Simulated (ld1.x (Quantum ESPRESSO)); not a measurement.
# A TM potential for Fr, from input to tests

Task: generate the file, and judge it by its errors in other configurations, its logarithmic derivatives, its ghosts and its cutoff.

The numbers are computed with ld1.x (Quantum ESPRESSO) 7.5 (LDA (PW92), scalar-relativistic, spin-unpolarised reference atom).

### 1 Settings

Typed settings, in words:

```json
{
 "element": "francium (Fr, Z = 87)",
 "type": "norm-conserving Troullier–Martins (Kleinman–Bylander form)",
 "frozen core": "[Rn]",
 "valence charge": "1",
 "reference configuration": "6d0 7s0.75 7p0.25",
 "partial waves": "7s (bound): rc 3.15 bohr; 7p (bound): rc 4.00 bohr; 6d (bound, empty): rc 4.20 bohr",
 "local potential": "the d channel",
 "core correction": "not asked for"
}
```

An earlier all-electron run gives the scale for the radii.

All-electron outer shells of the reference configuration (LDA (PW92), scalar-relativistic, ld1.x):

| shell | level (eV) | outermost node (bohr) | outermost maximum (bohr) |
| --- | --- | --- | --- |
| 6s | -29.09 | 0.88 | 1.58 |
| 6p | -12.72 | 1.01 | 1.93 |
| 7s | -2.55 | 2.11 | 4.47 |
| 7p | -0.86 | 2.79 | 6.92 |
| 6d | -0.55 | 1.29 | 4.14 |

### 2 The generation run

Contents of Fr.in:

```
 &input
   title='Fr', zed=87., rel=1, dft='PW', iswitch=3,
   config='[Rn] 6d0 7s0.75 7p0.25',
   nld=3, rlderiv=4.55, eminld=-2.0, emaxld=5.0, deld=0.02
 /
 &inputp
   pseudotype=2, tm=.true., lloc=2,
   nlcc=.false.,
   file_pseudopw='Fr.UPF', file_wfcaegen='ae.wfc', file_wfcncgen='nc.wfc', file_beta='beta', file_chi='chi'
 /
3
7S  1  0   0.75   0.00  3.15  3.15  0.0
7P  2  1   0.25   0.00  4.00  4.00  0.0
6D  3  2   0.00   0.00  4.20  4.20  0.0
 &test
   configts(1)='6d0 7s0.75 7p0.25'
 /
```

Command:

```bash
ld1.x < Fr.in > Fr.out
```

Output in Fr.out (without the banner and most projector matrices):

```text
     Program LD1 v.7.5
     --------------------------- All-electron run ----------------------------

     Fr
     scalar relativistic calculation

     atomic number is 87.00
     dft =PW   lsd =0 sic =0 latt =0  beta=0.20 tr2=1.0E-14
     Exchange-correlation= PW
                           (   1   4   0   0   0   0   0)
     mesh =1287 r(mesh) = 100.39294 a.u. xmin = -7.00 dx = 0.01250
     1 Ry =  13.60569312 eV, c = 137.03599908

     n l     nl                  e(Ry)          e(Ha)          e(eV)
     1 0     1S 1( 2.00)     -7448.6108     -3724.3054   -101343.5123
     2 0     2S 1( 2.00)     -1362.7446      -681.3723    -18541.0850
     2 1     2P 1( 6.00)     -1151.8787      -575.9393    -15672.1080
     3 0     3S 1( 2.00)      -336.1435      -168.0717     -4573.4652
     3 1     3P 1( 6.00)      -276.7505      -138.3752     -3765.3823
     4 0     4S 1( 2.00)       -81.2849       -40.6425     -1105.9380
     4 1     4P 1( 6.00)       -61.8501       -30.9251      -841.5138
     3 2     3D 1(10.00)      -220.8114      -110.4057     -3004.2921
     5 0     5S 1( 2.00)       -16.3402        -8.1701      -222.3204
     5 1     5P 1( 6.00)       -10.5808        -5.2904      -143.9596
     4 2     4D 1(10.00)       -40.8317       -20.4159      -555.5440
     6 0     6S 1( 2.00)        -2.1381        -1.0690       -29.0901
     5 2     5D 1(10.00)        -4.2699        -2.1350       -58.0952
     4 3     4F 1(14.00)       -17.9988        -8.9994      -244.8863
     6 1     6P 1( 6.00)        -0.9348        -0.4674       -12.7189
     6 2     6D 1( 0.00)        -0.0401        -0.0201        -0.5461
     7 0     7S 1( 0.75)        -0.1875        -0.0938        -2.5512
     7 1     7P 1( 0.25)        -0.0634        -0.0317        -0.8624

     final scf error:  2.9E-15 reached in  26 iterations

     Etot =  -48492.152897 Ry,  -24246.076448 Ha, -659769.351186 eV

     Ekin =   55862.067821 Ry,   27931.033910 Ha,  760042.151986 eV
     Encl = -121870.173915 Ry,  -60935.086957 Ha,-1658128.187131 eV
     Eh   =   18346.823322 Ry,    9173.411661 Ha,  249621.247899 eV
     Exc  =    -830.870125 Ry,    -415.435062 Ha,  -11304.563940 eV

     normalization and overlap integrals

     s(1S/1S) =  1.000000  <r> =   0.0148  <r2> =    0.0003  r(max) =   0.0090
     s(2S/2S) =  1.000000  <r> =   0.0622  <r2> =    0.0046  r(max) =   0.0528
     s(2P/2P) =  1.000000  <r> =   0.0572  <r2> =    0.0040  r(max) =   0.0443
     s(3S/3S) =  1.000000  <r> =   0.1605  <r2> =    0.0295  r(max) =   0.1491
     s(3P/3P) =  1.000000  <r> =   0.1636  <r2> =    0.0311  r(max) =   0.1491
     s(4S/4S) =  1.000000  <r> =   0.3503  <r2> =    0.1384  r(max) =   0.3317
     s(4P/4P) =  1.000000  <r> =   0.3754  <r2> =    0.1600  r(max) =   0.3531
     s(3D/3D) =  1.000000  <r> =   0.1484  <r2> =    0.0258  r(max) =   0.1220
     s(5S/5S) =  1.000000  <r> =   0.7491  <r2> =    0.6277  r(max) =   0.7023
     s(5P/5P) =  1.000000  <r> =   0.8473  <r2> =    0.8070  r(max) =   0.7859
     s(4D/4D) =  1.000000  <r> =   0.3916  <r2> =    0.1766  r(max) =   0.3576
     s(6S/6S) =  1.000000  <r> =   1.7573  <r2> =    3.4646  r(max) =   1.5826
     s(5D/5D) =  1.000000  <r> =   1.0347  <r2> =    1.2230  r(max) =   0.9131
     s(4F/4F) =  1.000000  <r> =   0.3972  <r2> =    0.1864  r(max) =   0.3156
     s(6P/6P) =  1.000000  <r> =   2.2562  <r2> =    5.7856  r(max) =   1.9330
     s(6D/6D) =  1.000000  <r> =   6.4919  <r2> =   53.3734  r(max) =   4.1437
     s(7S/7S) =  1.000000  <r> =   5.3606  <r2> =   32.7724  r(max) =   4.4664
     s(7P/7P) =  1.000000  <r> =   8.2875  <r2> =   78.5394  r(max) =   6.9178

     ------------------------ End of All-electron run ------------------------

     --------------------- Generating NC pseudopotential ---------------------

      Generating local pot.: lloc=2, matching radius rcloc =   4.2000

      Wfc   7S  rcut= 3.187  Using Troullier-Martins method

      Wfc   7P  rcut= 3.991  Using Troullier-Martins method

     ------------------- End of pseudopotential generation -------------------

     [... the all-electron block is printed once more ...]


     Computing logarithmic derivative in   4.55107
     Computing logarithmic derivative in   4.55107
     Computing the partial wave expansion
     R is outside the sphere for l=    0 j= 0.00
     R is outside the sphere for l=    1 j= 0.00
       no projector for channel:   2

     ---------------------- Testing the pseudopotential ----------------------

     Fr
     scalar relativistic calculation

     atomic number is 87.00   valence charge is  1.00
     dft =PW   lsd =0 sic =0 latt =0  beta=0.20 tr2=1.0E-14
     mesh =1287 r(mesh) = 100.39294 xmin = -7.00 dx = 0.01250

     n l     nl             e AE (Ry)        e PS (Ry)    De AE-PS (Ry)
     3 2     6D   1( 0.00)       -0.04014       -0.04023        0.00009
     1 0     7S   1( 0.75)       -0.18751       -0.18751       -0.00000
     2 1     7P   1( 0.25)       -0.06339       -0.06339       -0.00000

     eps = 9.8E-15  iter =  6

     Etot =  -48492.152897 Ry,  -24246.076448 Ha, -659769.351186 eV
     Etotps =    -0.263201 Ry,      -0.131600 Ha,      -3.581026 eV

     Ekin =       0.126071 Ry,       0.063036 Ha,       1.715289 eV
     Encl =      -0.492405 Ry,      -0.246203 Ha,      -6.699516 eV
     Ehrt =       0.149403 Ry,       0.074701 Ha,       2.032727 eV
     Ecxc =      -0.142632 Ry,      -0.071316 Ha,      -1.940603 eV
     Epseu=       0.096362 Ry,       0.048181 Ha,       1.311078 eV

     ---------------------- End of pseudopotential test ----------------------
```

Wall time 1.9 s (1 thread of Neoverse-V2, shared host). (Generation and the later configuration tests together.)

Partial waves on a coarse radial grid (AE all-electron, PS pseudo):

```csv
r (bohr),7p AE,7p PS,7s AE,7s PS
0.210,-0.0235,0.0100,-0.0510,0.0471
0.420,-0.0039,0.0369,0.0315,0.0882
0.630,0.0836,0.0717,0.1350,0.1183
0.840,0.0552,0.1035,0.0151,0.1348
1.050,-0.0224,0.1230,-0.1324,0.1386
1.260,-0.0924,0.1271,-0.2127,0.1341
1.470,-0.1355,0.1184,-0.2188,0.1268
1.680,-0.1509,0.1031,-0.1720,0.1220
1.890,-0.1444,0.0871,-0.0951,0.1236
2.100,-0.1224,0.0742,-0.0057,0.1350
2.310,-0.0905,0.0660,0.0846,0.1591
2.520,-0.0528,0.0631,0.1689,0.1982
2.730,-0.0125,0.0658,0.2438,0.2505
2.940,0.0284,0.0748,0.3075,0.3080
3.150,0.0684,0.0910,0.3600,0.3600
3.360,0.1066,0.1145,0.4018,0.4018
3.570,0.1425,0.1440,0.4337,0.4337
3.780,0.1757,0.1758,0.4569,0.4569
3.990,0.2062,0.2062,0.4726,0.4726
4.200,0.2339,0.2339,0.4817,0.4817
4.410,0.2588,0.2588,0.4855,0.4855
4.620,0.2810,0.2810,0.4846,0.4846
4.830,0.3007,0.3007,0.4799,0.4799
5.040,0.3179,0.3179,0.4721,0.4721
5.250,0.3328,0.3328,0.4619,0.4619
5.460,0.3455,0.3455,0.4495,0.4495
```

(Part 1 of 2 ends here.)
